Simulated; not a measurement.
**doublet CH3FSn+: levels of theory compared**

Aim: a comparison of 3 runs (UHF/def2-SVPD, UPBE0/def2-SVPD, USVWN5/def2-SVPD) of doublet CH3FSn+. 

The results are computed with an electronic-structure code.

41 further runs of the same task are left out: 41 set aside as unsound or not needed. Runs told in other sessions of the task aren't counted.

## (1) The structure to begin with

The species is CH3FSn+ (6 atoms), meant as a doublet with charge +1. SMILES of the parent species: `[CH3][Sn][F]`. The coordinates come from a PBE0-D4/def2-TZVP relaxation. That shape belongs to the parent species and isn't relaxed for this state.

Bond lengths: C1–Sn2 2.175 Å, Sn2–F3 1.952 Å, C1–H4 1.094 Å, C1–H5 1.094 Å, C1–H6 1.092 Å. Angles: C1–Sn2–F3 92.9°, Sn2–C1–H4 108.9°, Sn2–C1–H5 108.8°, Sn2–C1–H6 113.1°, H4–C1–H5 107.3°, H4–C1–H6 109.3°, H5–C1–H6 109.2°.

## (2) A single-point energy at UHF/def2-SVPD (core potential) (run 1)

input.yaml reads:

```yaml
crystal:
  periodic: [false, false, false]
  atoms:
    - {symbol: C, position_ang: [-0.389800, 0.421200, -0.282900]}
    - {symbol: Sn, position_ang: [0.257100, -0.620500, 1.513600]}
    - {symbol: F, position_ang: [1.621600, -1.634100, 0.554100]}
    - {symbol: H, position_ang: [-0.684900, -0.317800, -1.033900]}
    - {symbol: H, position_ang: [0.458100, 0.979400, -0.691900]}
    - {symbol: H, position_ang: [-1.220000, 1.107700, -0.105200]}
basis:
  gaussian:
    orbitals: def2-SVPD
total_charge: 1
magnetization:
  spin_polarized: true
  initial_magnetization: 1
hamiltonian:
  xc: hf
accuracy: high
output:
  orbitals: {seedname: orbitals}
```

On the command line:

```sh
$ dft run input.yaml --threads 1 --pin off --max-ram 2610MiB --events-out events.jsonl --progress --plain --runs-dir runs
```

Standard output:

```text
Warning: RAYON_NUM_THREADS=1 ignored (pool sized by the plan → 1); use --threads N
Functional definition: HF
  name "HF"
  exchange = exact_x
  correlation = 0
2143 factors; integrals over basis functions are off by at most 3.3e-9 eV
mean field evaluation 1: about -9570.5668 eV, gradient 4.5e1 eV
mean field evaluation 2: about -9570.6422 eV, gradient 4.5e1 eV
mean field evaluation 4: about -9579.0454 eV, gradient 4.5e0 eV
mean field evaluation 8: about -9579.2406 eV, gradient 6.4e-1 eV
mean field evaluation 16: about -9579.2510 eV, gradient 1.3e-8 eV
mean field evaluation 32: about -9575.0386 eV, gradient 1.5e1 eV
mean field evaluation 64: about -9573.3473 eV, gradient 3.2e0 eV
mean field -9579.25102099 eV, -352.0309819719 hartree, gradient 3.8e-8 eV, S^2 0.798131; 0 other end points of the search recorded, 0 dependent functions left out
reference -9579.25102099 eV, -352.0309819719 hartree; 20, 19 occupied and 79, 80 virtual orbitals, 2143 factors
Total energy: -9579.25102099 eV, -352.0309819719 hartree
```

Wall time 6 s (1 thread of Arm Neoverse V2, shared host); peak memory 0.45 GiB.

## (3) The energy at UPBE0/def2-SVPD (core potential) (run 2)

molecule.yaml reads:

```yaml
crystal:
  periodic: [false, false, false]
  atoms:
    - {symbol: C, position_ang: [-0.389800, 0.421200, -0.282900]}
    - {symbol: Sn, position_ang: [0.257100, -0.620500, 1.513600]}
    - {symbol: F, position_ang: [1.621600, -1.634100, 0.554100]}
    - {symbol: H, position_ang: [-0.684900, -0.317800, -1.033900]}
    - {symbol: H, position_ang: [0.458100, 0.979400, -0.691900]}
    - {symbol: H, position_ang: [-1.220000, 1.107700, -0.105200]}
basis:
  gaussian:
    orbitals: def2-SVPD
accuracy: high
hamiltonian:
  xc: pbe0
magnetization:
  spin_polarized: true
  initial_magnetization: 1
output: {orbitals: {seedname: orbitals}}
total_charge: 1
```

On the command line:

```sh
$ dft run molecule.yaml --threads 1 --pin off --max-ram 2610MiB --events-out events.jsonl --progress --plain --runs-dir runs
```

Standard output:

```text
Warning: RAYON_NUM_THREADS=1 ignored (pool sized by the plan → 1); use --threads N
Functional definition: PBE0
  name "PBE0"
  parameter a = 0.25
  parameter kappa = 0.804
  parameter beta = 0.06672455060314922
  exchange = (1 - a)*pbe_x(kappa = kappa, mu = beta*pi^2/3) + a*exact_x
  correlation = pbe_c(beta = beta)
2143 factors; integrals over basis functions are off by at most 3.3e-9 eV
mean field evaluation 1: about -9600.1761 eV, gradient 6.7e1 eV
mean field evaluation 2: about -9415.2694 eV, gradient 1.8e2 eV
mean field evaluation 4: about -9617.8844 eV, gradient 1.8e1 eV
mean field evaluation 8: about -9619.6241 eV, gradient 7.1e-1 eV
mean field evaluation 16: about -9619.6291 eV, gradient 5.5e-4 eV
mean field -9619.62911793 eV, -353.5148496652 hartree, gradient 1.3e-8 eV, S^2 0.759293; 0 other end points of the search recorded, 0 dependent functions left out
reference -9619.62912077 eV, -353.5148497694 hartree; 20, 19 occupied and 79, 80 virtual orbitals, 2143 factors
Total energy: -9619.62912077 eV, -353.5148497694 hartree
```

It took 14 s on 1 thread of Arm Neoverse V2, shared host; peak memory 0.46 GiB.

## (4) The energy at USVWN5/def2-SVPD (core potential) (run 3)

run.yaml reads:

```yaml
crystal:
  periodic: [false, false, false]
  atoms:
    - {symbol: C, position_ang: [-0.389800, 0.421200, -0.282900]}
    - {symbol: Sn, position_ang: [0.257100, -0.620500, 1.513600]}
    - {symbol: F, position_ang: [1.621600, -1.634100, 0.554100]}
    - {symbol: H, position_ang: [-0.684900, -0.317800, -1.033900]}
    - {symbol: H, position_ang: [0.458100, 0.979400, -0.691900]}
    - {symbol: H, position_ang: [-1.220000, 1.107700, -0.105200]}
basis:
  gaussian:
    orbitals: def2-SVPD
output: {orbitals: {seedname: orbitals}}
accuracy: high
total_charge: 1
magnetization:
  spin_polarized: true
  initial_magnetization: 1
hamiltonian:
  xc: {name: SVWN5}
```

On the command line:

```sh
$ dft run run.yaml --threads 1 --pin off --max-ram 2610MiB --events-out events.jsonl --progress --plain --runs-dir runs
```

Standard output:

```text
Warning: RAYON_NUM_THREADS=1 ignored (pool sized by the plan → 1); use --threads N
Functional definition: SVWN5
  name "SVWN5"
  exchange = slater_x
  correlation = vwn5_c
2143 factors; integrals over basis functions are off by at most 3.3e-9 eV
mean field evaluation 1: about -9559.0768 eV, gradient 7.9e1 eV
mean field evaluation 2: about -9254.4464 eV, gradient 1.8e2 eV
mean field evaluation 4: about -9584.4460 eV, gradient 1.7e1 eV
mean field evaluation 8: about -9586.6389 eV, gradient 4.4e-1 eV
mean field evaluation 16: about -9586.6377 eV, gradient 2.1e-4 eV
mean field -9586.63772936 eV, -352.3024384975 hartree, gradient 1.6e-8 eV, S^2 0.751922; 0 other end points of the search recorded, 0 dependent functions left out
reference -9586.63773295 eV, -352.3024386295 hartree; 20, 19 occupied and 79, 80 virtual orbitals, 2143 factors
Total energy: -9586.63773295 eV, -352.3024386295 hartree
```

It took 6 s on 1 thread of Arm Neoverse V2, shared host; peak memory 0.3 GiB.

## (5) All runs side by side

```
run                              level  energy (Eh)  HOMO energy (eV)  LUMO energy (eV)   ⟨S²⟩  wall time
  1     UHF/def2-SVPD (core potential)  -352.030982            -17.20             -7.14  0.798        6 s
  2   UPBE0/def2-SVPD (core potential)  -353.514850            -14.25            -11.03  0.759       14 s
  3  USVWN5/def2-SVPD (core potential)  -352.302439            -13.11            -12.28  0.752        6 s
```

## (6) Results

| quantity | value |
| --- | --- |
| run 3: total energy | -352.30244 Eh |
| run 3: HOMO energy (highest over α and β) | -13.11 eV |
| run 3: LUMO energy (lowest over α and β) | -12.28 eV |
| run 3: ⟨S²⟩ | 0.752 |

What this shows: Totals of different functionals can't be ranked against each other. All runs together took 26 s, the longest 14 s.
